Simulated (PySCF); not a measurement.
# C7H5N: first hyperpolarisability

Aim: compute the first hyperpolarisability of C7H5N (`C#Cc1ccccn1`).

Programs: PySCF 2.14.0, with routines of our own; each step states its level. All values are computed. Atoms count from 0.

### Step 1. The system as given

13 atoms, charge 0, multiplicity 1; geometry from: GFN2-xTB.

### Step 2. Geometry optimisation at PBE0-D3(BJ)/def2-SVP

The job: settings as JSON, then the geometry in Å.

```
{"job": {"xc": "PBE0", "basis": "def2-SVP", "d3": "d3bj", "grid": 1, "kind": "geom"}, "charge": 0, "multiplicity": 1}
C      3.234964    -0.709932    -0.413960
C      2.058524    -0.519793    -0.270534
C      0.671148    -0.268708    -0.102700
C      0.220887     1.034552     0.130035
C     -1.137037     1.239788     0.290013
C     -1.993661     0.151310     0.212085
C     -1.443274    -1.100352    -0.026354
N     -0.151765    -1.312398    -0.178852
H      4.261816    -0.885538    -0.540773
H      0.925558     1.850738     0.179804
H     -1.523995     2.232568     0.471868
H     -3.059215     0.269621     0.332531
H     -2.068340    -1.981369    -0.100894
```

Launch:

```sh
$ OMP_NUM_THREADS=1 python excited_run.py task.json out
```

This one command runs all jobs of the session in turn.

What it wrote:

```text
step   0  E = -323.81589746  max force = 0.020420
step   1  E = -323.81769385  max force = 0.003723
step   2  E = -323.81770525  max force = 0.000429
optimisation converged
```

It took 11 s on 1 thread of Intel Xeon 6975P-C, shared host; peak memory 0.59 GiB.

The steps of the relaxation:

```
step  energy from step 0 (eV)  largest force component (eV/Å)
   0                   0.0000                          1.0500
   1                  -0.0489                          0.1914
   2                  -0.0492                          0.0221
```

Close pairs (by a distance rule), those that changed most:

```
  bond  before (Å)  after (Å)  change (Å)
 C0–H8       1.049      1.074      +0.025
 C1–C2       1.420      1.436      +0.017
C6–H12       1.083      1.096      +0.014
C5–H11       1.079      1.092      +0.013
 C0–C1       1.200      1.212      +0.012
C4–H10       1.081      1.093      +0.012
 C3–H9       1.079      1.091      +0.012
 C6–N7       1.318      1.326      +0.009
```

The end geometry stands in the next job.

```
                         at the end point                value
  point group (found at 0.08 Å tolerance)                   Cs
rotational constants (GHz, main isotopes)  5.880, 1.579, 1.245
                        dipole moment (D)                 2.31
```

### Step 3. First hyperpolarisability: quadratic response BHandHLYP/aug-cc-pVDZ

The job: settings as JSON, then the geometry in Å.

```
{"job": {"kind": "beta", "xc": "BHandHLYP", "basis": "aug-cc-pVDZ", "wavelengths": [1550, 1064, 694.3]}, "charge": 0, "multiplicity": 1}
C      3.234921    -0.747758    -0.512522
C      2.044480    -0.566671    -0.372506
C      0.639749    -0.319622    -0.201930
C      0.188616     0.989174     0.036185
C     -1.175361     1.200844     0.198307
C     -2.037769     0.110578     0.118714
C     -1.487284    -1.149896    -0.121724
N     -0.188726    -1.368985    -0.279034
H      4.287414    -0.922143    -0.639351
H      0.905580     1.809938     0.089958
H     -1.559886     2.206453     0.384853
H     -3.116425     0.228527     0.239877
H     -2.138016    -2.029570    -0.189846
```

Level: quadratic response BHandHLYP/aug-cc-pVDZ first hyperpolarisability, Taylor convention, gas phase.

What it wrote:

```text
coarse grid: 11768 points
cycle   1  E = -324.2008582825  dE =  1.699e+00  |g| = 3.710e-01  |ddm| = 3.102e+01
cycle   2  E = -324.2260723991  dE = -2.521e-02  |g| = 2.852e-01  |ddm| = 3.005e+00
cycle   3  E = -324.2424522986  dE = -1.638e-02  |g| = 8.416e-02  |ddm| = 1.277e+00
cycle   4  E = -324.2437838587  dE = -1.332e-03  |g| = 3.880e-02  |ddm| = 2.771e-01
cycle   5  E = -324.2441574804  dE = -3.736e-04  |g| = 8.810e-03  |ddm| = 1.523e-01
cycle   6  E = -324.2441746459  dE = -1.717e-05  |g| = 3.350e-03  |ddm| = 4.097e-02
cycle   7  E = -324.2441774992  dE = -2.853e-06  |g| = 1.329e-03  |ddm| = 2.110e-02
final grid: 116312 points
cycle   8  E = -324.2632231717  dE = -1.114e-05  |g| = 2.570e-03  |ddm| = 3.026e-01
cycle   9  E = -324.2632223868  dE =  7.849e-07  |g| = 3.168e-03  |ddm| = 3.364e-02
cycle  10  E = -324.2632248909  dE = -2.504e-06  |g| = 6.056e-04  |ddm| = 1.235e-02
cycle  11  E = -324.2632249849  dE = -9.400e-08  |g| = 1.324e-04  |ddm| = 2.990e-03
cycle  12  E = -324.2632249890  dE = -4.083e-09  |g| = 6.543e-05  |ddm| = 9.564e-04
cycle  13  E = -324.2632249902  dE = -1.169e-09  |g| = 1.886e-05  |ddm| = 3.794e-04
cycle  14  E = -324.2632249902  dE = -8.799e-11  |g| = 4.470e-06  |ddm| = 6.691e-05
converged SCF energy = -324.2632249902

Lowest singlets (eV, f): 5.1506 0.0027  5.1788 0.2806  5.4505 0.0001

First hyperpolarisability (au)
process     nm      |vector|   parallel      HRS      DR
static         -       57.94     -23.24      24.99   4.404
shg       1550.0       69.85     -26.95      29.77   4.641
eope      1550.0       61.56     -24.37          -       -
shg       1064.0       87.84     -32.52      36.97   4.909
eope      1064.0       66.02     -25.76          -       -
shg        694.3      177.70     -60.07      72.97   5.558
eope       694.3       79.70     -30.01          -       -
```

It took 24 s on 1 thread of Intel Xeon 6975P-C, shared host; peak memory 0.76 GiB.

### Step 4. First hyperpolarisability: quadratic response BHandHLYP/aug-pcseg-0

The job, as its differences from that of step 3:

```diff
@@ -1,2 +1,2 @@
-{"job": {"kind": "beta", "xc": "BHandHLYP", "basis": "aug-cc-pVDZ", "wavelengths": [1550, 1064, 694.3]}, "charge": 0, "multiplicity": 1}
+{"job": {"kind": "beta", "xc": "BHandHLYP", "basis": "aug-pcseg-0", "wavelengths": [1550, 1064, 694.3]}, "charge": 0, "multiplicity": 1}
 C      3.234921    -0.747758    -0.512522
```

Level: quadratic response BHandHLYP/aug-pcseg-0 first hyperpolarisability, Taylor convention, gas phase.

What it wrote:

```text
coarse grid: 11768 points
cycle   1  E = -323.3869644532  dE =  1.685e+00  |g| = 3.150e-01  |ddm| = 4.466e+01
cycle   2  E = -323.4105480565  dE = -2.358e-02  |g| = 2.385e-01  |ddm| = 1.489e+01
cycle   3  E = -323.4219254678  dE = -1.138e-02  |g| = 7.425e-02  |ddm| = 5.038e+00
cycle   4  E = -323.4229843875  dE = -1.059e-03  |g| = 3.415e-02  |ddm| = 1.568e+00
cycle   5  E = -323.4232653230  dE = -2.809e-04  |g| = 7.435e-03  |ddm| = 4.516e-01
cycle   6  E = -323.4232767381  dE = -1.142e-05  |g| = 3.370e-03  |ddm| = 6.463e-02
cycle   7  E = -323.4232798447  dE = -3.107e-06  |g| = 1.164e-03  |ddm| = 4.056e-02
final grid: 116312 points
cycle   8  E = -323.4008144023  dE = -5.381e-06  |g| = 2.044e-03  |ddm| = 4.090e-01
cycle   9  E = -323.4008140620  dE =  3.403e-07  |g| = 2.402e-03  |ddm| = 1.047e-01
cycle  10  E = -323.4008154880  dE = -1.426e-06  |g| = 4.901e-04  |ddm| = 3.575e-02
cycle  11  E = -323.4008155493  dE = -6.130e-08  |g| = 9.224e-05  |ddm| = 6.047e-03
cycle  12  E = -323.4008155508  dE = -1.509e-09  |g| = 6.341e-05  |ddm| = 1.857e-03
cycle  13  E = -323.4008155519  dE = -1.104e-09  |g| = 1.166e-05  |ddm| = 7.165e-04
cycle  14  E = -323.4008155519  dE = -4.786e-11  |g| = 3.161e-06  |ddm| = 2.088e-04
converged SCF energy = -323.4008155519

Lowest singlets (eV, f): 4.9876 0.0046  5.3802 0.2742  5.6200 0.0003

First hyperpolarisability (au)
process     nm      |vector|   parallel      HRS      DR
static         -       98.59     -49.52      40.25   5.249
shg       1550.0      113.42     -55.04      46.13   5.357
eope      1550.0      103.14     -51.23          -       -
shg       1064.0      135.14     -62.89      54.79   5.458
eope      1064.0      108.70      -53.3          -       -
shg        694.3      235.20      -97.3      95.04   5.622
eope       694.3      125.42     -59.41          -       -
```

Wall time 9.5 s (1 thread of Intel Xeon 6975P-C, shared host); peak memory 0.56 GiB.

### Step 5. First hyperpolarisability: BHandHLYP/def2-SVPP

The job, as its differences from that of step 4:

```diff
@@ -1,2 +1,2 @@
-{"job": {"kind": "beta", "xc": "BHandHLYP", "basis": "aug-pcseg-0", "wavelengths": [1550, 1064, 694.3]}, "charge": 0, "multiplicity": 1}
+{"job": {"kind": "beta", "xc": "BHandHLYP", "basis": "def2-SVPP", "wavelengths": [1550, 1064, 694.3], "scf": {"conv": 1e-15, "max_cycle": 100}}, "charge": 0, "multiplicity": 1}
 C      3.234921    -0.747758    -0.512522
```

Level: BHandHLYP/def2-SVPP.

What it wrote:

```text
KeyError: 'Basis set def2-SVPP does not exist'
```

Hardware: 1 thread of Intel Xeon 6975P-C, shared host.

Why it failed: The input was refused with the message shown. Cure: check the setting that the message names.

### Step 6. First hyperpolarisability: quadratic response BHandHLYP/Sadlej pVTZ

The job, as its differences from that of step 5:

```diff
@@ -1,2 +1,2 @@
-{"job": {"kind": "beta", "xc": "BHandHLYP", "basis": "def2-SVPP", "wavelengths": [1550, 1064, 694.3], "scf": {"conv": 1e-15, "max_cycle": 100}}, "charge": 0, "multiplicity": 1}
+{"job": {"kind": "beta", "xc": "BHandHLYP", "basis": "Sadlej pVTZ", "wavelengths": [1550, 1064, 694.3], "frozen_core": false, "scf": {"level_shift": 2.0, "max_cycle": 62}}, "charge": 0, "multiplicity": 1}
 C      3.234921    -0.747758    -0.512522
```

Level: quadratic response BHandHLYP/Sadlej pVTZ first hyperpolarisability, Taylor convention, gas phase.

What it wrote:

```text
final grid: 116312 points
cycle   1  E = -323.9311129215  dE =  2.005e+00  |g| = 1.087e+00  |ddm| = 1.036e+02
cycle   2  E = -324.1744857229  dE = -2.434e-01  |g| = 5.024e-01  |ddm| = 5.834e+01
cycle   3  E = -324.2310353078  dE = -5.655e-02  |g| = 3.290e-01  |ddm| = 3.025e+01
cycle   4  E = -324.2579753383  dE = -2.694e-02  |g| = 2.159e-01  |ddm| = 1.294e+01
cycle   5  E = -324.2707590861  dE = -1.278e-02  |g| = 1.476e-01  |ddm| = 8.000e+00
cycle   6  E = -324.2770114068  dE = -6.252e-03  |g| = 1.056e-01  |ddm| = 4.345e+00
cycle   7  E = -324.2803561462  dE = -3.345e-03  |g| = 7.875e-02  |ddm| = 2.702e+00
cycle   8  E = -324.2822722080  dE = -1.916e-03  |g| = 5.956e-02  |ddm| = 1.780e+00
cycle   9  E = -324.2833881379  dE = -1.116e-03  |g| = 4.674e-02  |ddm| = 1.202e+00
cycle  10  E = -324.2840675909  dE = -6.795e-04  |g| = 3.770e-02  |ddm| = 7.450e-01
cycle  11  E = -324.2845076243  dE = -4.400e-04  |g| = 3.078e-02  |ddm| = 5.711e-01
cycle  12  E = -324.2848015885  dE = -2.940e-04  |g| = 2.501e-02  |ddm| = 3.952e-01
cycle  13  E = -324.2849863754  dE = -1.848e-04  |g| = 2.142e-02  |ddm| = 3.142e-01
cycle  14  E = -324.2851132397  dE = -1.269e-04  |g| = 1.840e-02  |ddm| = 1.898e-01
cycle  15  E = -324.2852025292  dE = -8.929e-05  |g| = 1.577e-02  |ddm| = 1.534e-01
cycle  16  E = -324.2852656186  dE = -6.309e-05  |g| = 1.351e-02  |ddm| = 1.202e-01
cycle  17  E = -324.2853101996  dE = -4.458e-05  |g| = 1.151e-02  |ddm| = 7.895e-02
cycle  18  E = -324.2853411039  dE = -3.090e-05  |g| = 9.890e-03  |ddm| = 6.100e-02
cycle  19  E = -324.2853632567  dE = -2.215e-05  |g| = 8.475e-03  |ddm| = 4.518e-02
cycle  20  E = -324.2853789839  dE = -1.573e-05  |g| = 7.288e-03  |ddm| = 3.550e-02
cycle  21  E = -324.2853904351  dE = -1.145e-05  |g| = 6.256e-03  |ddm| = 2.506e-02
cycle  22  E = -324.2853987029  dE = -8.268e-06  |g| = 5.389e-03  |ddm| = 2.321e-02
cycle  23  E = -324.2854047249  dE = -6.022e-06  |g| = 4.662e-03  |ddm| = 1.927e-02
cycle  24  E = -324.2854091461  dE = -4.421e-06  |g| = 4.054e-03  |ddm| = 1.551e-02
cycle  25  E = -324.2854124319  dE = -3.286e-06  |g| = 3.521e-03  |ddm| = 1.343e-02
cycle  26  E = -324.2854148662  dE = -2.434e-06  |g| = 3.074e-03  |ddm| = 1.236e-02
cycle  27  E = -324.2854166615  dE = -1.795e-06  |g| = 2.692e-03  |ddm| = 9.938e-03
cycle  28  E = -324.2854180175  dE = -1.356e-06  |g| = 2.346e-03  |ddm| = 8.217e-03
cycle  29  E = -324.2854190248  dE = -1.007e-06  |g| = 2.039e-03  |ddm| = 7.677e-03
cycle  30  E = -324.2854197708  dE = -7.460e-07  |g| = 1.759e-03  |ddm| = 6.589e-03
cycle  31  E = -324.2854203255  dE = -5.547e-07  |g| = 1.510e-03  |ddm| = 5.909e-03
cycle  32  E = -324.2854207378  dE = -4.123e-07  |g| = 1.287e-03  |ddm| = 4.737e-03
cycle  33  E = -324.2854210414  dE = -3.036e-07  |g| = 1.098e-03  |ddm| = 4.267e-03
cycle  34  E = -324.2854212646  dE = -2.232e-07  |g| = 9.424e-04  |ddm| = 3.503e-03
cycle  35  E = -324.2854214314  dE = -1.668e-07  |g| = 8.102e-04  |ddm| = 3.090e-03
cycle  36  E = -324.2854215545  dE = -1.231e-07  |g| = 7.059e-04  |ddm| = 2.487e-03
cycle  37  E = -324.2854216476  dE = -9.316e-08  |g| = 6.162e-04  |ddm| = 2.115e-03
cycle  38  E = -324.2854217180  dE = -7.042e-08  |g| = 5.385e-04  |ddm| = 1.853e-03
cycle  39  E = -324.2854217714  dE = -5.335e-08  |g| = 4.721e-04  |ddm| = 1.492e-03
cycle  40  E = -324.2854218120  dE = -4.058e-08  |g| = 4.126e-04  |ddm| = 1.304e-03
cycle  41  E = -324.2854218427  dE = -3.075e-08  |g| = 3.590e-04  |ddm| = 1.074e-03
cycle  42  E = -324.2854218660  dE = -2.323e-08  |g| = 3.118e-04  |ddm| = 8.814e-04
cycle  43  E = -324.2854218835  dE = -1.756e-08  |g| = 2.701e-04  |ddm| = 8.497e-04
cycle  44  E = -324.2854218968  dE = -1.330e-08  |g| = 2.330e-04  |ddm| = 6.899e-04
cycle  45  E = -324.2854219067  dE = -9.913e-09  |g| = 2.012e-04  |ddm| = 5.386e-04
cycle  46  E = -324.2854219142  dE = -7.479e-09  |g| = 1.738e-04  |ddm| = 4.465e-04
cycle  47  E = -324.2854219198  dE = -5.624e-09  |g| = 1.509e-04  |ddm| = 3.798e-04
cycle  48  E = -324.2854219241  dE = -4.268e-09  |g| = 1.309e-04  |ddm| = 3.576e-04
cycle  49  E = -324.2854219273  dE = -3.243e-09  |g| = 1.141e-04  |ddm| = 3.056e-04
cycle  50  E = -324.2854219298  dE = -2.451e-09  |g| = 9.997e-05  |ddm| = 2.414e-04
cycle  51  E = -324.2854219317  dE = -1.876e-09  |g| = 8.847e-05  |ddm| = 1.844e-04
cycle  52  E = -324.2854219331  dE = -1.438e-09  |g| = 7.819e-05  |ddm| = 1.602e-04
cycle  53  E = -324.2854219342  dE = -1.106e-09  |g| = 6.901e-05  |ddm| = 1.376e-04
cycle  54  E = -324.2854219351  dE = -8.494e-10  |g| = 6.045e-05  |ddm| = 1.228e-04
cycle  55  E = -324.2854219357  dE = -6.470e-10  |g| = 5.275e-05  |ddm| = 1.012e-04
cycle  56  E = -324.2854219362  dE = -4.985e-10  |g| = 4.579e-05  |ddm| = 8.721e-05
cycle  57  E = -324.2854219366  dE = -3.695e-10  |g| = 3.962e-05  |ddm| = 7.283e-05
cycle  58  E = -324.2854219369  dE = -2.831e-10  |g| = 3.437e-05  |ddm| = 6.478e-05
cycle  59  E = -324.2854219371  dE = -2.153e-10  |g| = 2.984e-05  |ddm| = 5.396e-05
level shift removed, Fock matrix diagonalised once more
converged SCF energy = -324.2854219371

Lowest singlets (eV, f): 5.1418 0.0027  5.1609 0.2785  5.4230 0.0001

First hyperpolarisability (au)
process     nm      |vector|   parallel      HRS      DR
static         -       51.48     -16.48      30.88   2.462
shg       1550.0       64.17     -20.11      36.16   2.685
eope      1550.0       55.34     -17.58          -       -
shg       1064.0       83.26     -25.61      44.02   2.983
eope      1064.0       60.10     -18.94          -       -
shg        694.3      177.95     -53.25      82.57   3.993
eope       694.3       74.64     -23.12          -       -
```

Run time: 81 s. Hardware: 1 thread of Intel Xeon 6975P-C, shared host; peak memory 0.95 GiB.

Despite a large level shift, the SCF converged in 59 cycles.

[end of part 1 of 2]
